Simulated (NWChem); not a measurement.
# C3H4N2, triplet; SMILES of the neutral closed-shell parent c1n[nH]cc1

```xyz
9

C     -0.6008     1.0637     0.0871
C      0.7391     0.8983     0.0034
N      1.1000    -0.4342    -0.1235
N     -0.0271    -1.1459     0.1949
C     -1.1669    -0.3104    -0.0431
H     -1.1676     1.9893     0.1667
H      1.5278     1.6515    -0.0005
H     -0.0247    -2.0783    -0.2065
H     -1.8035    -0.5535    -0.9144
```
Atoms are numbered in this order, from 1.

Program: NWChem. Spin-unrestricted. Geometry: optimised at PBE0/def2-SVP, spin-unrestricted. This spin state was assumed; another may lie lower. No stability test was run on the SCF state. Level: M06-2X/def2-SVP with COSMO at NWChem's default radii, gas-phase geometry; rows give the dielectric constant. Reactions with the solvent are ignored.

```json
[
 {"dielectric constant": "2.0", "electrostatic solvation energy (kcal/mol)": "-2.8", "dipole in solution (D)": "1.92"},
 {"dielectric constant": "4.8", "electrostatic solvation energy (kcal/mol)": "-4.7", "dipole in solution (D)": "2.13"},
 {"dielectric constant": "25.0", "electrostatic solvation energy (kcal/mol)": "-5.8", "dipole in solution (D)": "2.26"},
 {"dielectric constant": "37.5", "electrostatic solvation energy (kcal/mol)": "-5.9", "dipole in solution (D)": "2.27"},
 {"dielectric constant": "78.4", "electrostatic solvation energy (kcal/mol)": "-6.0", "dipole in solution (D)": "2.29"}
]
```
